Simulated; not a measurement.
# Si2As: from a guess to a relaxed structure, part 3 of 4

Where does this trial cell of Si2As go when cell and atoms are let free?

DFT PBE, scalar-relativistic, plane waves, PAW.

## (4) Final relaxation

The end of the coarse run is made exact in the group found at a tolerance of 0.06 Å and reduced to its primitive cell.

Contents of input.yaml:

```yaml
crystal:
  lattice:
    - [3.7764255506, 0.0, 0.0]
    - [0.0, 3.7764255506, 0.0]
    - [0.0, 0.0, 6.9791998583]
  atoms:
    - { symbol: Si, position: [0.0, 0.0, 0.0] }
    - { symbol: Si, position: [0.5, 0.5, 0.0] }
    - { symbol: Si, position: [0.5, 0.0, 0.7130967487] }
    - { symbol: Si, position: [0.0, 0.5, 0.2869032513] }
    - { symbol: As, position: [0.5, 0.0, 0.3413402722] }
    - { symbol: As, position: [0.0, 0.5, 0.6586597278] }
basis:
  ecutwfc: 420
kpoints:
  mp_grid: { grid: [10, 10, 6] }
hamiltonian:
  xc: pbe
scf:
  occupations: { method: gaussian, width: 0.1 }
output:
  forces: true
  stress: true
  eigenvalues: true
  write_density: true
  write_potential: true
  elf: true
  volumetric_format: npy
relax:
  adjacent_minimum: "off"
  f_tol: 0.01
  max_steps: 80
  cell: { stress_tol: 0.05 }
```

The run is started by

```bash
dft run input.yaml --threads 1 --pin off --max-ram 2560MiB --backend cpu --events-out ev --progress --plain --runs-dir out
```

Standard output:

```text
Warning: RAYON_NUM_THREADS=1 ignored (pool sized by the plan → 1); use --threads N
Engine: dft, x86_64-unknown-linux-gnu
Pseudopotentials: kind: paw
Pseudopotential: Si, paw, valence charge 4, recommended cutoff 420 eV (normal), Si.paw
Pseudopotential: As, paw, valence charge 15, recommended cutoff 420 eV (normal), As.paw
Functional definition: PBE
  parameter kappa = 0.804
  parameter beta = 0.06672455060314922
  exchange = pbe_x(kappa = kappa, mu = beta*pi^2/3)
  correlation = pbe_c(beta = beta)
Crystal: 6 atoms, lattice volume = 99.533 Å³
Basis set: ecut = 420 eV, 1959 PW (Γ), exchange–correlation on 54×54×96 points (8 copies of the dense FFT grid, shifted against one another)
Bands: 29, of which v1, the nominal top of the filled ones, is band 23 counted from 1 (22 counted from 0)
Symmetry: 16 space group operations
Space group: P4/nmm (ITA 129), of the structure as read, at distance tolerance 4.6e-5 Å
k-points: 84 of 600
Non-local potential: Si, projectors of the file, l = 0: 2, l = 1: 2, l = 2: 2
Non-local potential: As, projectors of the file, l = 0: 2, l = 1: 2, l = 2: 3, l = 3: 1
PAW form: soft (Blöchl's): semilocal exchange-correlation on the pseudo side does not see the compensation charge
PAW one-centre angular grid: Si, 110 points (default); XC on 64 Gauss nodes
PAW one-centre angular grid: As, 590 points (default); XC on 64 Gauss nodes
Initial density: superposition of atomic densities (neutral atoms: chi_scale 0, normalization atom), corrected by the library's trained network
Initial wavefunctions: pseudopotential atomic-orbital guess
Functional: x = pbe(κ = 0.804, μ = 0.2195149727645171), c = pbe(β = 0.06672455060314922)
SCF iter   1: F=—  HF=-12252.737697 eV  |F-HF|=—  |Δ(HF+E_count)|=         —  Δρ=2.84e-3  dr2=1.02e-2  ethr=1.77e-3  ⟨swp⟩=6.1  Hψ=11123  notcnv=0
preconditioner: auto → Kerker (q_TF=auto, 2.399 Å⁻¹)  [metal: Δε(μ)=0.023 eV  Ē_g=8.014 eV  σ=0.100 eV  W_gap=0.13  n_scr=20 (ndim 8)  ℏωp=19.0 eV  f_vac=0.000  D(μ)=2.80/eV (n_scr^D=16)]
SCF iter   2: F=—  HF=-12252.736292 eV  |F-HF|=—  |Δ(HF+E_count)|=   1.40e-3  Δρ=1.63e-3  dr2=3.68e-3  ethr=2.23e-5  ⟨swp⟩=1.1  Hψ=3117  notcnv=0
SCF iter   3: F=—  HF=-12252.735857 eV  |F-HF|=—  |Δ(HF+E_count)|=   4.35e-4  Δρ=2.12e-4  dr2=5.58e-5  ethr=8.00e-6  ⟨swp⟩=2.0  Hψ=3228  notcnv=0
SCF iter   4: F=—  HF=-12252.735834 eV  |F-HF|=—  |Δ(HF+E_count)|=   2.32e-5  Δρ=1.09e-4  dr2=1.13e-5  ethr=1.21e-7  ⟨swp⟩=2.0  Hψ=4305  notcnv=0
SCF iter   5: F=—  HF=-12252.735833 eV  |F-HF|=—  |Δ(HF+E_count)|=   7.57e-7  Δρ=4.62e-5  dr2=2.61e-6  ethr=2.45e-8  ⟨swp⟩=3.0  Hψ=4620  notcnv=0
SCF iter   6: F=—  HF=-12252.735834 eV  |F-HF|=—  |Δ(HF+E_count)|=   2.84e-7  Δρ=1.06e-5  dr2=3.09e-7  ethr=5.68e-9  ⟨swp⟩=2.1  Hψ=3433  notcnv=0
SCF iter   7: F=-12252.735834 eV  HF=-12252.735834 eV  |F-HF|=2.41e-8  |Δ(HF+E_count)|=   6.85e-9  Δρ=2.63e-6  dr2=2.86e-8  ethr=2.17e-10  ⟨swp⟩=11.1  Hψ=16183  notcnv=0
the search or the solves at the SCF's close seem to have found levels that the self-consistency loop had missed (the run counts 1). By its estimate they hold under 1e-12 electrons; where the run keeps them, the occupations were computed again with them
SCF 1 converged in 7 iterations: F = -12252.735834 eV  dr2 = 2.86e-8
relax step   1: F+E_penalty+E_count = -12252.73583364 eV  Δ(F+E_penalty+E_count) = +0.000e0 eV  max|allowed force component| = 1.652e-1 eV/Å  Δτ_max = 0.0000 Å  P = +0.684 GPa  Ω = 99.533 Å³  (7 SCF iters, dr2 threshold 1.00e-7 eV, accepted)
Crystal: 6 atoms, lattice volume = 100.964 Å³
Basis set: ecut = 420 eV, 1977 PW (Γ), exchange–correlation on 54×54×96 points (8 copies of the dense FFT grid, shifted against one another)
Initial density: handed on by an earlier stage of this run
Initial wavefunctions: those handed on with the density
iter 1 solved again at ethr=2.31e-5 eV; its pass at ethr=3.10e-3 eV (dr2=1.06e-2 eV) is discarded
SCF iter   1: F=—  HF=-12252.814672 eV  |F-HF|=—  |Δ(HF+E_count)|=         —  Δρ=3.26e-3  dr2=1.07e-2  ethr=2.31e-5  ⟨swp⟩=1.3  Hψ=15234  notcnv=0
preconditioner: auto → Kerker (q_TF=auto, 2.393 Å⁻¹)  [metal: Δε(μ)=0.035 eV  Ē_g=7.938 eV  σ=0.100 eV  W_gap=0.20  n_scr=20 (ndim 8)  ℏωp=18.8 eV  f_vac=0.000  D(μ)=2.59/eV (n_scr^D=16)]
SCF iter   2: F=—  HF=-12252.813167 eV  |F-HF|=—  |Δ(HF+E_count)|=   1.51e-3  Δρ=1.87e-3  dr2=3.18e-3  ethr=2.31e-5  ⟨swp⟩=1.0  Hψ=2438  notcnv=0
SCF iter   3: F=—  HF=-12252.812576 eV  |F-HF|=—  |Δ(HF+E_count)|=   5.91e-4  Δρ=2.32e-4  dr2=4.80e-5  ethr=6.90e-6  ⟨swp⟩=2.8  Hψ=4534  notcnv=0
SCF iter   4: F=—  HF=-12252.812548 eV  |F-HF|=—  |Δ(HF+E_count)|=   2.80e-5  Δρ=1.14e-4  dr2=1.82e-5  ethr=1.04e-7  ⟨swp⟩=2.0  Hψ=4385  notcnv=0
SCF iter   5: F=—  HF=-12252.812549 eV  |F-HF|=—  |Δ(HF+E_count)|=   4.69e-7  Δρ=2.89e-5  dr2=1.09e-6  ethr=3.95e-8  ⟨swp⟩=2.0  Hψ=2881  notcnv=0
SCF iter   6: F=-12252.812549 eV  HF=-12252.812549 eV  |F-HF|=8.17e-9  |Δ(HF+E_count)|=   4.27e-8  Δρ=4.64e-6  dr2=2.71e-8  ethr=1.30e-9  ⟨swp⟩=9.7  Hψ=18340  notcnv=0
SCF 2 converged in 6 iterations: F = -12252.812549 eV  dr2 = 2.71e-8
relax step   2: F+E_penalty+E_count = -12252.81254889 eV  Δ(F+E_penalty+E_count) = -7.672e-2 eV  max|allowed force component| = 3.731e-2 eV/Å  Δτ_max = 0.0950 Å  P = -0.960 GPa  Ω = 100.964 Å³  energy of the carried Pulay correction = -2.457e-4 eV  (6 SCF iters, dr2 threshold 6.00e-7 eV, accepted)
Crystal: 6 atoms, lattice volume = 99.601 Å³
Basis set: ecut = 420 eV, 1921 PW (Γ), exchange–correlation on 54×54×96 points (8 copies of the dense FFT grid, shifted against one another)
iter 1 solved again at ethr=5.61e-5 eV; its pass at ethr=3.10e-3 eV (dr2=2.58e-2 eV) is discarded
SCF iter   1: F=—  HF=-12252.853509 eV  |F-HF|=—  |Δ(HF+E_count)|=         —  Δρ=2.88e-3  dr2=2.60e-2  ethr=5.61e-5  ⟨swp⟩=1.0  Hψ=14545  notcnv=0
preconditioner: auto → Kerker (q_TF=auto, 2.399 Å⁻¹)  [metal: Δε(μ)=0.028 eV  Ē_g=8.002 eV  σ=0.100 eV  W_gap=0.16  n_scr=16 (ndim 8)  ℏωp=19.0 eV  f_vac=0.000  D(μ)=3.05/eV (n_scr^D=16)]
SCF iter   2: F=—  HF=-12252.850524 eV  |F-HF|=—  |Δ(HF+E_count)|=   2.98e-3  Δρ=1.59e-3  dr2=7.09e-3  ethr=5.61e-5  ⟨swp⟩=1.0  Hψ=2438  notcnv=0
SCF iter   3: F=—  HF=-12252.849469 eV  |F-HF|=—  |Δ(HF+E_count)|=   1.06e-3  Δρ=2.77e-4  dr2=1.05e-4  ethr=1.54e-5  ⟨swp⟩=2.8  Hψ=4239  notcnv=0
SCF iter   4: F=—  HF=-12252.849359 eV  |F-HF|=—  |Δ(HF+E_count)|=   1.10e-4  Δρ=1.50e-4  dr2=2.09e-5  ethr=2.28e-7  ⟨swp⟩=2.0  Hψ=4379  notcnv=0
SCF iter   5: F=—  HF=-12252.849357 eV  |F-HF|=—  |Δ(HF+E_count)|=   1.87e-6  Δρ=2.91e-5  dr2=1.17e-6  ethr=4.54e-8  ⟨swp⟩=2.4  Hψ=3553  notcnv=0
SCF iter   6: F=-12252.849357 eV  HF=-12252.849357 eV  |F-HF|=2.30e-9  |Δ(HF+E_count)|=   7.93e-8  Δρ=8.38e-6  dr2=8.27e-8  ethr=1.30e-9  ⟨swp⟩=11.3  Hψ=20426  notcnv=0
SCF 3 converged in 6 iterations: F = -12252.849357 eV  dr2 = 8.27e-8
  Residual-converged pass: ⟨swp⟩=1.0  Hψ=2772  notcnv=0  max |occ|·‖R‖ = 7.0e-9 eV (tolerance 1.0e-8 eV)  dr2=8.27e-8  dr2_onsite=1.02e-8  max |Δocc| = 3.5e-10
relax step   3: F+E_penalty+E_count = -12252.84935663 eV  Δ(F+E_penalty+E_count) = -3.681e-2 eV  max|allowed force component| = 7.323e-2 eV/Å  Δτ_max = 0.0443 Å  P = +0.024 GPa  Ω = 99.601 Å³  energy of the carried Pulay correction = -1.173e-5 eV  (6 SCF iters, dr2 threshold 6.00e-7 eV, accepted)
[... from here on, the SCF cycles and remarks between the steps are left out ...]
relax step   4: F+E_penalty+E_count = -12252.90513096 eV  Δ(F+E_penalty+E_count) = -5.577e-2 eV  max|allowed force component| = 1.546e-1 eV/Å  Δτ_max = 0.0736 Å  P = +1.107 GPa  Ω = 99.136 Å³  energy of the carried Pulay correction = +6.886e-5 eV  (6 SCF iters, dr2 threshold 6.00e-7 eV, accepted)
relax step   5: F+E_penalty+E_count = -12252.92443507 eV  Δ(F+E_penalty+E_count) = -1.930e-2 eV  max|allowed force component| = 7.451e-2 eV/Å  Δτ_max = 0.0367 Å  P = +0.334 GPa  Ω = 100.567 Å³  energy of the carried Pulay correction = -1.778e-4 eV  (7 SCF iters, dr2 threshold 6.00e-7 eV, accepted)
relax step   6: F+E_penalty+E_count = -12252.91030063 eV  Δ(F+E_penalty+E_count) = +1.413e-2 eV  max|allowed force component| = 1.470e-1 eV/Å  Δτ_max = 0.1256 Å  P = -0.259 GPa  Ω = 103.590 Å³  energy of the carried Pulay correction = -6.874e-4 eV  (7 SCF iters, dr2 threshold 6.00e-7 eV, rejected (line search))
relax step   7: F+E_penalty+E_count = -12252.93719482 eV  Δ(F+E_penalty+E_count) = -1.276e-2 eV  max|allowed force component| = 2.979e-3 eV/Å  Δτ_max = 0.0789 Å  P = -0.282 GPa  Ω = 102.350 Å³  energy of the carried Pulay correction = -4.803e-4 eV  (9 SCF iters, accepted)
relax step   8: F+E_penalty+E_count = -12252.93133573 eV  Δ(F+E_penalty+E_count) = +5.859e-3 eV  max|allowed force component| = 2.698e-2 eV/Å  Δτ_max = 0.0086 Å  P = +0.896 GPa  Ω = 101.335 Å³  energy of the carried Pulay correction = -3.088e-4 eV  (5 SCF iters, dr2 threshold 5.90e-7 eV, rejected (line search))
relax step   9: F+E_penalty+E_count = -12252.93783504 eV  Δ(F+E_penalty+E_count) = -6.402e-4 eV  max|allowed force component| = 6.022e-3 eV/Å  Δτ_max = 0.0035 Å  P = +0.011 GPa  Ω = 102.153 Å³  energy of the carried Pulay correction = -4.472e-4 eV  (8 SCF iters, accepted)
relax step  10: F+E_penalty+E_count = -12252.93800356 eV  Δ(F+E_penalty+E_count) = -1.685e-4 eV  max|allowed force component| = 9.107e-3 eV/Å  Δτ_max = 0.0049 Å  P = +0.083 GPa  Ω = 101.948 Å³  energy of the carried Pulay correction = -4.125e-4 eV  (6 SCF iters, dr2 threshold 7.74e-8 eV, accepted)
relax step  11: F+E_penalty+E_count = -12252.93803529 eV  Δ(F+E_penalty+E_count) = -3.173e-5 eV  max|allowed force component| = 1.269e-4 eV/Å  Δτ_max = 0.0016 Å  P = +0.001 GPa  Ω = 102.079 Å³  energy of the carried Pulay correction = -4.347e-4 eV  (6 SCF iters, dr2 threshold 1.75e-8 eV, accepted)
relax step  12: F+E_penalty+E_count = -12252.94353004 eV  Δ(F+E_penalty+E_count) = -5.495e-3 eV  max|allowed force component| = 1.320e-3 eV/Å  Δτ_max = 0.0000 Å  P = +0.071 GPa  Ω = 102.079 Å³  stress off target by 2.02e-1 GPa  SCF on the basis re-selected at this cell (its energy is not comparable with the rows above)  (6 SCF iters)
relax step  13: F+E_penalty+E_count = -12252.94363161 eV  Δ(F+E_penalty+E_count) = -1.016e-4 eV  max|allowed force component| = 2.583e-3 eV/Å  Δτ_max = 0.0027 Å  P = -0.003 GPa  Ω = 102.239 Å³  energy of the carried Pulay correction = -2.553e-5 eV  (5 SCF iters, dr2 threshold 1.02e-7 eV, accepted)
iter 1 solved again at ethr=6.21e-8 eV; its pass at ethr=3.10e-3 eV (dr2=2.86e-5 eV) is discarded
SCF iter   1: F=—  HF=-12252.943646 eV  |F-HF|=—  |Δ(HF+E_count)|=         —  Δρ=4.10e-6  dr2=1.62e-8  ethr=6.21e-8  ⟨swp⟩=3.0  Hψ=16822  notcnv=0
preconditioner: auto → Kerker (q_TF=auto, 2.388 Å⁻¹)  [metal: Δε(μ)=0.007 eV  Ē_g=7.952 eV  σ=0.100 eV  W_gap=0.04  n_scr=26 (ndim 8)  ℏωp=18.7 eV  f_vac=0.000  D(μ)=1.60/eV (n_scr^D=4)]
SCF iter   2: F=—  HF=-12252.943656 eV  |F-HF|=—  |Δ(HF+E_count)|=   1.04e-5  Δρ=2.36e-6  dr2=6.61e-9  ethr=3.52e-11  ⟨swp⟩=2.7  Hψ=4569  notcnv=0
SCF iter   3: F=—  HF=-12252.943656 eV  |F-HF|=—  |Δ(HF+E_count)|=   1.77e-9  Δρ=1.06e-6  dr2=2.07e-9  ethr=1.44e-11  ⟨swp⟩=1.0  Hψ=2436  notcnv=0
SCF iter   4: F=—  HF=-12252.943656 eV  |F-HF|=—  |Δ(HF+E_count)|=  2.55e-10  Δρ=2.53e-7  dr2=1.97e-10  ethr=4.50e-12  ⟨swp⟩=2.6  Hψ=3444  notcnv=0
SCF iter   5: F=-12252.943656 eV  HF=-12252.943656 eV  |F-HF|=1.46e-11  |Δ(HF+E_count)|=  7.28e-12  Δρ=5.64e-8  dr2=3.45e-12  ethr=1.00e-12  ⟨swp⟩=6.4  Hψ=11368  notcnv=0
SCF 14 converged in 5 iterations: F = -12252.943656 eV  dr2 = 3.45e-12
relax step  14: F+E_penalty+E_count = -12252.94365649 eV  Δ(F+E_penalty+E_count) = -2.488e-5 eV  max|allowed force component| = 2.576e-3 eV/Å  Δτ_max = 0.0000 Å  P = -0.003 GPa  Ω = 102.239 Å³  stress off target by 3.30e-3 GPa  SCF on the basis re-selected at this cell (its energy is not comparable with the rows above)  (5 SCF iters)
basis re-selected at this cell: Δ(F+E_penalty+E_count) = -2.488e-5 eV, ΔP = -0.000 GPa vs the last step (what re-selecting the basis moved, of the pressure what is left beyond the Pulay correction that the steps carried, after the strain that the cell walked since its last selection, with what the two solves' SCF thresholds leave and, on support functions, any second-order correction that the steps lacked; it is no measure of the basis error at this ecutwfc). This SCF's stress stands 3.30e-3 GPa from its target on what of the cell is left free (relax.cell.stress_tol is 5.00e-2 GPa) and its largest allowed force component is 2.58e-3 eV/Å (relax.f_tol is 1.00e-2 eV/Å): within both
SCF converged after 5 iterations
Free energy (F): -12252.943656 eV
Harris-Foulkes:  -12252.943656 eV  (|F-HF|=1.46e-11)
Internal energy: -12252.935669 eV  (E = F + TS)
E sigma→0 (E₀):  -12252.939663 eV
Entropy (-TS):   -0.007987 eV (-1.331 meV/atom)
Fermi energy:    10.405850 eV
--- Per-component energies (eV) ---
  E_band       = -388.163067
  E_kinetic    = 365.459323
  E_local      = -4501.268654  (includes V_loc(G=0)·N_el)
  E_nonlocal   = -1239.271057
  E_hartree    = 2438.614313
  E_xc         = -380.706899
  E_vxc        = -347.485774  (∫ρ·V_xc dr)
  E_paw        = -5718.489907  (= ΣΔE_a)
  E_vpaw       = 457.174281  (= ΣTr[D̂ρ^β])
  E_aug_tail   = 0.000043  (compensation charges beyond the density's cutoff)
  E_ewald      = -3217.272832
  E_smearing   = -0.007987  (= −TS)
  E_closure    = 0.000000  (closes the sum)
  Σ components = -12252.943656   (vs F -12252.943656, Δ=0.00e0)
--- Forces (eV/Å), atoms counted from 1 ---
  atom   1  Si    -0.00000000     0.00000000     0.00000000
  atom   2  Si     0.00000000     0.00000000    -0.00000000
  atom   3  Si    -0.00000000     0.00000000    -0.00150870
  atom   4  Si     0.00000000     0.00000000     0.00150870
  atom   5  As     0.00000000     0.00000000     0.00257588
  atom   6  As    -0.00000000     0.00000000    -0.00257588
  max |Σ_I F_I| component: 1.39e-17 eV/Å
--- Stress (GPa, compression-positive) ---
       -0.003302       0.000000       0.000000
        0.000000      -0.003302      -0.000000
        0.000000      -0.000000      -0.003223
  P = ⅓ Tr σ = -0.0033 GPa (-0.033 kbar)
--- Band table (eV; the first three rows and the last of 84) ---
  k-point 0: bands = ["-25.5080", "-25.5029", "-25.4954", "-25.4954", "-25.4885", "-25.4885", "-25.4847", "-25.4808", "-25.4803", "-25.4776", "-4.1025", "-2.0486", "-1.1447", "4.5672", "6.0000", "6.8458", "6.8458", "7.2803", "8.4244", "8.6159", "8.6159", "8.9670", "8.9670", "9.1718", "10.9609", "12.4618", "13.4394", "14.8934", "16.0356"]
  k-point 1: bands = ["-25.5080", "-25.5029", "-25.4954", "-25.4954", "-25.4885", "-25.4885", "-25.4847", "-25.4808", "-25.4803", "-25.4777", "-4.0687", "-2.3004", "-0.8242", "4.2358", "5.7779", "6.8911", "6.8911", "7.8543", "8.2707", "8.2707", "8.5292", "9.1813", "9.3266", "9.3266", "11.1702", "12.2521", "13.8007", "14.4056", "14.6510"]
  k-point 2: bands = ["-25.5080", "-25.5029", "-25.4954", "-25.4954", "-25.4885", "-25.4885", "-25.4847", "-25.4808", "-25.4803", "-25.4777", "-3.9893", "-2.6412", "-0.3220", "3.5992", "5.6533", "7.0108", "7.0108", "7.8804", "7.8804", "8.0449", "9.2008", "9.6034", "9.7264", "9.7264", "11.6983", "11.9863", "12.8989", "13.6109", "14.5210"]
  k-point 83: bands = ["-25.5028", "-25.5028", "-25.4976", "-25.4976", "-25.4886", "-25.4886", "-25.4858", "-25.4858", "-25.4715", "-25.4715", "-0.2678", "-0.2678", "3.0215", "3.0215", "3.0736", "3.0736", "3.5613", "3.5613", "6.0166", "6.0166", "6.3514", "6.3514", "8.0161", "8.0161", "9.7500", "9.7500", "14.6426", "14.6426", "17.1581"]
--- Relaxed structure (12 steps of the walk, 10 accepted, 2 SCFs on fresh bases) ---
  F+E_penalty+E_count = -12252.94365649 eV   max|allowed force component| = 2.576e-3 eV/Å   (the final SCF, on the basis selected at the relaxed cell)
  cell:  # Å, volume = 102.2395 Å³
    - [3.5931768349629634, 6.130449008104413e-34, 0.0]
    - [2.206961642917589e-34, 3.5931768349629634, 0.0]
    - [0.0, 0.0, 7.918837725577184]
  atoms:
    - { symbol: Si, position: [-9.74819916953028e-35, 5.428578216002047e-35, 9.217292842574649e-19] }
    - { symbol: Si, position: [0.49999999999999994, 0.49999999999999994, 9.217292842574649e-19] }
    - { symbol: Si, position: [0.49999999999999994, -1.6036717298648252e-35, 0.6971214709263082] }
    - { symbol: Si, position: [7.463880018087217e-35, 0.49999999999999994, 0.30287852907369195] }
    - { symbol: As, position: [0.49999999999999994, -1.7431214455052444e-35, 0.3628848633399119] }
    - { symbol: As, position: [-1.1421595757215319e-35, 0.49999999999999994, 0.6371151366600883] }
```

Wall time 2.1 min (1 thread of Intel Xeon 6975P-C (Granite Rapids), shared host); peak memory 0.54 GiB.

Step by step:

| step | E - E(step 1) (eV/cell) | largest force component (eV/Å) | pressure (GPa) | volume (Å³) |
| --- | --- | --- | --- | --- |
| 1 | 0.0000 | 0.1652 | 0.68 | 99.53 |
| 2 | -0.0767 | 0.0373 | -0.96 | 100.96 |
| 3 | -0.1135 | 0.0732 | 0.02 | 99.60 |
| 4 | -0.1693 | 0.1546 | 1.11 | 99.14 |
| 5 | -0.1886 | 0.0745 | 0.33 | 100.57 |
| 6 | -0.1745 | 0.1470 | -0.26 | 103.59 |
| 7 | -0.2014 | 0.0030 | -0.28 | 102.35 |
| 8 | -0.1955 | 0.0270 | 0.90 | 101.34 |
| 9 | -0.2020 | 0.0060 | 0.01 | 102.15 |
| 10 | -0.2022 | 0.0091 | 0.08 | 101.95 |
| 11 | -0.2022 | 0.0001 | 0.00 | 102.08 |
| 12 | -0.2077 | 0.0013 | 0.07 | 102.08 |
| 13 | -0.2078 | 0.0026 | 0.00 | 102.24 |
| 14 | -0.2078 | 0.0026 | 0.00 | 102.24 |

Step 1 is the start. Steps 12, 14 each repeat the geometry before them on a plane-wave basis chosen anew, so the energy can jump there without any move. Steps 6, 8 were tried and not accepted.

|  | before | after | change |
| --- | --- | --- | --- |
| a (Å) | 3.776 | 3.593 | -4.9 % |
| b (Å) | 3.776 | 3.593 | -4.9 % |
| c (Å) | 6.979 | 7.919 | +13.5 % |
| volume (Å³/atom) | 16.59 | 17.04 | +2.7 % |
| shortest distance (Å) | 2.595 | 2.541 | -2.1 % |
| space group (0.01 Å) | P4/nmm | P4/nmm | same |

Forces and stress were held to the start's 16 operations: a distortion of lower symmetry was not tested.

Density in a lattice plane of the grid's cell (edges 3.59 and 7.92 Å, at 0.000 of the third edge), which holds Si and As.

Ten even steps from '0' (0.04 e/Å³) to '9' (31.41 e/Å³):
```
0000000000
0000000000
0000000000
0000000000
0000000000
0000000000
0000000000
0000000000
0000000000
0000000000
0000000000
0000252000
0000494000
0000010000
0000000000
0000000000
0000000000
0000000000
0000000000
0000000000
```
Columns run along the first of these edges and rows up along the second, over one cell in 10 and 20 even steps from the bottom left corner. Atoms in the plane (fractional): Si at (1.00, 0.00), Si at (0.50, 0.70), As at (0.50, 0.36).

ELF in the same plane.

Ten even steps from ' ' (0.04) to '@' (0.74):
```
==**%%**::..::**%%**
%%%%%%++::::::++%%%%
**++++++******++++++
..::++%%@@@@@@%%++::
  ::**%%**++**%%**::
..::####++@@++####::
..::**##======##**::
  ..==##%%@@%%##==..
    ::++%%@@%%++::  
    ::**%%@@%%**::  
  ..==##%%##%%##==..
  ::**##==::==##**::
..--####------####--
..::**%%**==**%%**::
  ..==**######**==..
......::======::....
**++--..........--++
%%%%##==..  ..==##%%
==++%%##--..--##%%++
@@++%%##--..--##%%++
```
Columns run along the first of these edges and rows up along the second, over one cell in 10 and 20 even steps from the bottom left corner. Atoms in the plane (fractional): Si at (1.00, 0.00), Si at (0.50, 0.70), As at (0.50, 0.36).

Both are smooth fields of the valence electrons: close to the nuclei they are not physical.

Outside the cores ELF peaks at 0.83 on the Si–Si line, 1.0 Å from Si; 0.78 on the Si–As line, 0.9 Å from Si; 0.75 in the shell around Si, 0.9 Å from Si.

(Continued in part 4 of 4.)
